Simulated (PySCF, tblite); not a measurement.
# C₄H₁₁BS+ (doublet): geometry, infrared bands and EPR parameters

Aim: predict the infrared bands and EPR parameters of C₄H₁₁BS+ (doublet) (`CB(C)CC[SH+]`).

The runs use tblite 0.8.0 and PySCF 2.14.0, with density-fitted response routines of our own; the level of theory stands in each step. All values are computed, except where a source is named. Atoms count from 0, in the outputs and in this text.

## (1) The molecule as given

17 atoms, charge 1, multiplicity 2; geometry from: force field or distance geometry start.

Bonds of the start (Å): C0–B1 1.57, B1–C2 1.59, B1–C3 1.59, C3–C4 1.50, C4–S5 1.82, C0–H6 1.14, C0–H7 1.12, C0–H8 1.12, C2–H9 1.11, C2–H10 1.10, C2–H11 1.12, C3–H12 1.13, C3–H13 1.12, C4–H14 1.12, C4–H15 1.12, S5–H16 1.44.

## (2) Relaxing the molecule with GFN2-xTB

Job settings and geometry (Å):

```
{"job": {"kind": "relax", "xc": "GFN2-xTB", "basis": "xTB"}, "charge": 1, "multiplicity": 2}
C     -0.623100     1.535600    -0.256300
B     -0.728600    -0.023900    -0.068200
C     -2.080100    -0.757000     0.324500
C      0.576700    -0.762400     0.457600
C      1.664200    -0.760400    -0.570500
S      2.038400     0.981000    -0.933200
H     -1.622500     2.013800     0.006100
H      0.138300     2.023200     0.410400
H     -0.331900     1.817400    -1.295500
H     -1.876200    -1.824800     0.551200
H     -2.815300    -0.733700    -0.496700
H     -2.466100    -0.288100     1.262900
H      0.923600    -0.190100     1.370300
H      0.361500    -1.827900     0.741400
H      1.328800    -1.290900    -1.499000
H      2.535900    -1.287500    -0.097500
H      2.969500     1.387900     0.082500
```

Launch:

```sh
OMP_NUM_THREADS=1 python probes_run.py task.json out
```

This one command runs all jobs of the session in turn.

Log:

```text
step      E/eV     max force
  0    -493.41601    1.803
  1    -493.65931    1.359
  2    -493.84177    0.934
  3    -493.90355    0.926
  4    -493.98143    0.534
  5    -494.01112    0.496
  6    -494.05102    0.402
  7    -494.07258    0.405
  8    -494.08911    0.236
  9    -494.09828    0.225
 10    -494.10790    0.264
 11    -494.11626    0.308
 12    -494.12378    0.280
 13    -494.13066    0.170
 14    -494.13668    0.181
 15    -494.14153    0.165
 16    -494.14566    0.172
 17    -494.14922    0.171
 18    -494.15257    0.150
 19    -494.15596    0.161
 20    -494.15921    0.165
 21    -494.16201    0.130
 22    -494.16412    0.085
 23    -494.16570    0.102
 24    -494.16717    0.107
 25    -494.16868    0.105
 26    -494.17015    0.087
 27    -494.17163    0.091
 28    -494.17330    0.132
 29    -494.17551    0.173
 30    -494.17830    0.173
 31    -494.18085    0.116
 32    -494.18221    0.077
 33    -494.18281    0.056
 34    -494.18333    0.061
 35    -494.18394    0.070
 36    -494.18468    0.082
 37    -494.18561    0.088
 38    -494.18689    0.117
 39    -494.18875    0.133
 40    -494.19128    0.153
 41    -494.19426    0.195
 42    -494.19732    0.175
 43    -494.20004    0.124
 44    -494.20209    0.085
 45    -494.20340    0.087
 46    -494.20463    0.155
 47    -494.20618    0.136
 48    -494.21139    0.104
 49    -494.21494    0.109
 50    -494.21789    0.139
 51    -494.21975    0.133
 52    -494.22224    0.133
 53    -494.22720    0.173
 54    -494.23506    0.208
 55    -494.24311    0.179
 56    -494.24698    0.242
 57    -494.25047    0.198
 58    -494.25295    0.112
 59    -494.25496    0.116
 60    -494.25650    0.084
 61    -494.25761    0.073
 62    -494.25820    0.055
 63    -494.25875    0.053
 64    -494.25933    0.058
 65    -494.26003    0.061
 66    -494.26080    0.074
 67    -494.26163    0.084
 68    -494.26247    0.067
 69    -494.26332    0.064
 70    -494.26419    0.062
 71    -494.26513    0.073
 72    -494.26625    0.088
 73    -494.26764    0.111
 74    -494.26936    0.110
 75    -494.27123    0.098
 76    -494.27277    0.079
 77    -494.27367    0.065
 78    -494.27413    0.047
 79    -494.27460    0.059
 80    -494.27510    0.057
 81    -494.27615    0.061
 82    -494.27660    0.058
 83    -494.27738    0.060
 84    -494.27818    0.052
 85    -494.27920    0.068
 86    -494.28000    0.053
 87    -494.28054    0.047
 88    -494.28092    0.054
 89    -494.28133    0.054
 90    -494.28182    0.045
 91    -494.28221    0.030
 92    -494.28234    0.025
 93    -494.28246    0.025
 94    -494.28255    0.025
 95    -494.28263    0.020
 96    -494.28270    0.015
 97    -494.28274    0.011
 98    -494.28277    0.012
 99    -494.28280    0.012
100    -494.28282    0.010
101    -494.28284    0.008
```

Along the way: (not every step is listed)

| step | energy from step 0 (eV) | largest force (eV/Å) |
| --- | --- | --- |
| 0 | 0.0000 | 1.8028 |
| 1 | -0.2433 | 1.3592 |
| 2 | -0.4258 | 0.9335 |
| 3 | -0.4875 | 0.9264 |
| 4 | -0.5654 | 0.5335 |
| 5 | -0.5951 | 0.4959 |
| 6 | -0.6350 | 0.4023 |
| 7 | -0.6566 | 0.4046 |
| 8 | -0.6731 | 0.2361 |
| 16 | -0.7296 | 0.1723 |
| 24 | -0.7512 | 0.1069 |
| 32 | -0.7662 | 0.0766 |
| 40 | -0.7753 | 0.1527 |
| 48 | -0.7954 | 0.1036 |
| 56 | -0.8310 | 0.2421 |
| 64 | -0.8433 | 0.0579 |
| 72 | -0.8502 | 0.0880 |
| 80 | -0.8591 | 0.0567 |
| 88 | -0.8649 | 0.0540 |
| 96 | -0.8667 | 0.0150 |
| 97 | -0.8667 | 0.0114 |
| 98 | -0.8668 | 0.0124 |
| 99 | -0.8668 | 0.0121 |
| 100 | -0.8668 | 0.0105 |
| 101 | -0.8668 | 0.0084 |

Distances of close pairs at the start and the end, largest changes first:

| bond | before (Å) | after (Å) | change (Å) |
| --- | --- | --- | --- |
| S5–H16 | 1.437 | 1.346 | -0.090 |
| C0–H6 | 1.139 | 1.089 | -0.049 |
| C3–H12 | 1.132 | 1.095 | -0.037 |
| C3–H13 | 1.123 | 1.091 | -0.032 |
| C4–H14 | 1.121 | 1.091 | -0.030 |
| C4–H15 | 1.123 | 1.095 | -0.028 |
| C0–B1 | 1.574 | 1.546 | -0.028 |
| C2–H11 | 1.118 | 1.090 | -0.028 |

The end geometry stands in the next job.

## (3) Vibrational analysis with GFN2-xTB

Job settings and geometry (Å):

```
{"job": {"kind": "ir", "xc": "GFN2-xTB", "basis": "xTB"}, "charge": 1, "multiplicity": 2}
C     -0.691518     1.398088    -0.550470
B     -0.724925    -0.011788     0.084152
C     -2.061980    -0.677694     0.582373
C      0.604355    -0.866889     0.336076
C      1.789608    -0.540512    -0.561172
S      2.457906     1.133696    -0.437772
H     -1.259297     2.140403     0.009507
H      0.327059     1.812476    -0.653306
H     -1.109830     1.388041    -1.558108
H     -1.967863    -1.710678     0.898812
H     -2.819952    -0.621407    -0.196864
H     -2.444311    -0.101966     1.425368
H      0.862922    -0.710730     1.388689
H      0.412837    -1.936177     0.235299
H      1.554544    -0.689039    -1.615647
H      2.618096    -1.208607    -0.302815
H      2.445352     1.214813     0.905968
```

Log:

```text
mode    cm-1     km/mol
  1     -45.9      3.73
  2      51.2      1.89
  3     125.1      3.07
  4     163.3      5.76
  5     222.1      4.38
  6     253.2      3.95
  7     302.9      5.63
  8     317.8      2.30
  9     334.1      5.37
 10     430.1      6.20
 11     639.6      4.49
 12     666.4     10.63
 13     708.5      3.24
 14     721.1      4.79
 15     743.1     13.73
 16     789.8     13.42
 17     838.0    154.41
 18     859.6     28.54
 19     896.3     31.37
 20     967.0     36.09
 21    1025.7      7.77
 22    1077.5      5.34
 23    1119.9     36.56
 24    1165.2     64.30
 25    1228.6     21.10
 26    1244.3      1.49
 27    1328.9     28.08
 28    1352.1     14.25
 29    1369.5     56.26
 30    1378.1     20.59
 31    1390.0     44.11
 32    1411.4     32.25
 33    1416.6      9.77
 34    1440.3     10.50
 35    2339.4    128.39
 36    2797.3     64.02
 37    2924.4     25.59
 38    2949.2      4.25
 39    3001.0      2.85
 40    3003.4      6.09
 41    3003.6      0.03
 42    3006.4      1.26
 43    3019.5     11.17
 44    3025.4     16.78
 45    3075.8      4.01
```

Which atoms move in the most intense modes:

| cm⁻¹ | km/mol | atoms |
| --- | --- | --- |
| 838 | 154.4 | B1 17 %, H16 14 %, H8 11 %, H11 10 % |
| 967 | 36.1 | B1 65 %, C2 18 % |
| 1120 | 36.6 | H13 29 %, H12 22 %, H15 16 % |
| 1165 | 64.3 | B1 50 %, H15 10 % |
| 1370 | 56.3 | H6 38 %, H8 36 %, C0 12 % |
| 1390 | 44.1 | H6 44 %, H7 36 %, C0 12 % |
| 2339 | 128.4 | H16 97 % |
| 2797 | 64.0 | H7 93 % |

## (4) EPR parameters: B3LYP/pcH-1

The job, as its differences from that of step 3:

```diff
@@ -1,2 +1,2 @@
-{"job": {"kind": "ir", "xc": "GFN2-xTB", "basis": "xTB"}, "charge": 1, "multiplicity": 2}
+{"job": {"kind": "epr", "basis": "pcH-1"}, "charge": 1, "multiplicity": 2}
 C     -0.691518     1.398088    -0.550470
```

With the program's defaults for keys left out, this is: UKS B3LYP, pcH-1 on B C H S, non-relativistic, mean-field spin-orbit, GIAO.

Log:

```text
UKS, coarse grid
  cycle   1  E = -581.71749303  |g| = 4.31e-01
  cycle   2  E = -581.42007201  |g| = 7.60e-01
  cycle   3  E = -581.79243282  |g| = 1.82e-01
  cycle   4  E = -581.81390649  |g| = 3.78e-02
  cycle   5  E = -581.81471533  |g| = 1.70e-02
  cycle   6  E = -581.81485942  |g| = 6.66e-03
  cycle   7  E = -581.81488433  |g| = 1.65e-03
  cycle   8  E = -581.81488541  |g| = 1.11e-03
  cycle   9  E = -581.81488673  |g| = 1.90e-04
UKS, final grid
  cycle   1  E = -581.81488176  |g| = 1.81e-04
  cycle   2  E = -581.81488176  |g| = 2.22e-04
  cycle   3  E = -581.81488178  |g| = 5.74e-05
  cycle   4  E = -581.81488178  |g| = 2.13e-05
E = -581.81488178 Eh   <S^2> = 0.7532 (exact 0.7500)
g shifts (ppm)      1          2          3
  rmc          -227       -227       -227
  gc             -3         34         31
  oz_so         108       7757      22692
  total        -123       7564      22496
hyperfine (MHz)  atom isotope    a_iso     a_fc   dipolar eigenvalues
    0   13C      12.81      12.76    -11.86    -11.16     23.01
    1   11B     -14.13     -14.15     -6.21     -4.22     10.42
    2   13C      25.09      25.11     -7.21     -6.88     14.09
    3   13C      -1.26      -1.45    -10.02     -8.88     18.90
    4   13C     -14.99     -15.41     -6.82     -6.16     12.97
    5   33S      30.34      30.27    -69.71    -66.22    135.93
    6    1H      25.88      25.88     -5.45     -1.41      6.86
    7    1H     121.49     121.54    -15.93    -10.23     26.15
    8    1H      13.81      13.80     -5.41     -0.87      6.28
    9    1H      -4.05      -4.05     -3.63     -0.64      4.26
   10    1H       6.94       6.94     -3.38     -0.37      3.75
   11    1H       6.77       6.77     -3.37     -0.23      3.60
   12    1H       6.03       5.98     -3.68     -1.87      5.55
   13    1H      -5.61      -5.61     -5.12     -0.90      6.02
   14    1H      13.65      13.55     -3.36     -1.78      5.13
   15    1H     166.66     166.67     -6.49     -2.90      9.39
   16    1H     -31.91     -32.11    -15.70     -0.57     16.27
```

It took 55 s on 1 thread of Arm Neoverse V2, shared host; peak memory 0.97 GiB.

Principal g values 2.00220, 2.00988, 2.02482; g(iso) = 2.01230, against 2.00232 for a free electron.

Mean a(iso) over the nuclei that a row names, and the largest dipolar term of the row (other rows stand at the frozen geometry):

| nuclei | isotope | a(iso) (MHz) | a(iso) (G, at g = 2.0023) | largest dipolar term (MHz) |
| --- | --- | --- | --- | --- |
| H14, H15 | 1H | 90.2 | 32.2 | 9.4 |
| H16 | 1H | -31.9 | -11.4 | 16.3 |
| S5 | 33S | 30.3 | 10.8 | 135.9 |
| H6, H7, H8, H9, H10, H11 | 1H | 28.5 | 10.2 | 26.2 |
| C0, C2 | 13C | 19.0 | 6.8 | 23.0 |
| C4 | 13C | -15.0 | -5.3 | 13.0 |
| B1 | 11B | -14.1 | -5.0 | 10.4 |
| C3 | 13C | -1.3 | -0.5 | 18.9 |
| H12, H13 | 1H | 0.2 | 0.1 | 6.0 |

Mulliken spin populations:

C0 0.09; B1 0.03; C2 0.06; C3 0.07; C4 -0.01; S5 0.68; H6 0.01; H7 0.01; H8 0.00; H9 0.00; H10 0.00; H11 0.00; H12 0.00; H13 0.00; H14 0.01; H15 0.06; H16 -0.02

In first order the couplings over 0.8 MHz of 1H, 11B give 168 distinct lines over 151.8 G, if the averaged nuclei exchange fast; the same motion can average rows kept apart here too.

The fields below are evaluated on a grid from the run's orbitals.

ELF in a plane through or near 8 of the atoms.

Ten even steps from '0' (0.00) to '9' (1.00):
```
0000000000000000000000000000
0000000000000000000000000000
0000000000000000000000000000
0000000000000000110000000000
0000134530058533554100000000
0002578872189866775100000000
0015899997279937553000000000
0027997248427752531000000000
0037996137401589841012100000
0014677797521443176577520000
0001122563676872198488730000
0000036873782686575055410000
0000189996663673158974100000
0000399993169992079996200000
0000058830079994069997200000
0000000100059992017983000000
0000000000002320000000000000
0000000000000000000000000000
0000000000000000000000000000
0000000000000000000000000000
```
The map spans 10.8 Å across and 9.5 Å up, centred on the molecule. Atoms in the plane (x, y in Å): C0 (0.5, 1.6), B1 (0.7, 0.0), C2 (2.2, -0.6), C3 (-0.5, -1.0), H7 (-0.5, 1.9), H9 (2.2, -1.7), H13 (-0.3, -1.9), H15 (-2.6, -1.3).

log10 of the density (e/Å³) in the same plane.

Ten even steps from ' ' (-4.0) to '@' (1.4):
```
                                                        
                            ......                      
              ..........::::::::::::::..                
        ..::::::::::::--------====----::..              
    ..::----============++++++++++++==--::..            
  ..::--==++++++++++++++**########**++==::..            
  ::--==++****####**++**####%%@@##**++==--::....        
..::--==++**##%%##****++**####%%##**++==----::::..      
..::--==++####%%####**++++**######**++++======--::      
  ::--==++****######********##@@####********++==--..    
  ..::--==++****##############%%##########****==--....  
    ..::--++**##########%%####****####%%##**++==--..    
      ::--++**##########%%####**++**######**++--::..    
      ..--==++**********######++++****##**++==--::..    
      ..::--==========++******++==++++++++==--::..      
        ..::::--------==++++++==----======--::..        
                ....::::------::::::::::::....          
                      ..........                        
                                                        
                                                        
```
The map spans 10.8 Å across and 9.5 Å up, centred on the molecule. Atoms in the plane (x, y in Å): C0 (0.5, 1.6), B1 (0.7, 0.0), C2 (2.2, -0.6), C3 (-0.5, -1.0), H7 (-0.5, 1.9), H9 (2.2, -1.7), H13 (-0.3, -1.9), H15 (-2.6, -1.3).

On the surface of density 0.002 e/bohr³ the electrostatic potential runs from 3.10 to 6.15 V.

The spin density lies nearest to S5 53 %; H7, H15 about 7 % each.

## (5) What came out

| quantity | value |
| --- | --- |
| strongest single infrared mode (GFN2-xTB) | 838 cm⁻¹, 154 km/mol |
| zero-point energy (GFN2-xTB) | 86.0 kcal/mol |
| g(iso) (B3LYP) | 2.01230 |
| ⟨S²⟩ | 0.753 (exact 0.75) |
| largest a(iso) (averaged by class) | 1H on H14, H15, 90.2 MHz |

Over 101 steps the energy fell by 0.867 eV; of the close pairs, S5–H16 changed most, 1.437 to 1.346 Å. The lowest mode is imaginary (46i cm⁻¹), so the xTB geometry is not a minimum: the zero-point energy counts the real modes alone, and all values at this geometry belong to a saddle point. The strongest single mode, at 838 cm⁻¹, is spread over several atoms, B1, H16, H8, H11 among them. GFN2-xTB is a fitted tight-binding method: band positions and strengths are rough. Its intensities can rank the bands wrongly. Most of the unpaired spin sits on S5 (0.68 e). The isotropic g lies 10.0 ppt above the free-electron value. These values are for one conformer; the search (at its own cheap level) found 2 more, at 1.46, 1.46 kcal/mol, and measured spectra average over such forms.
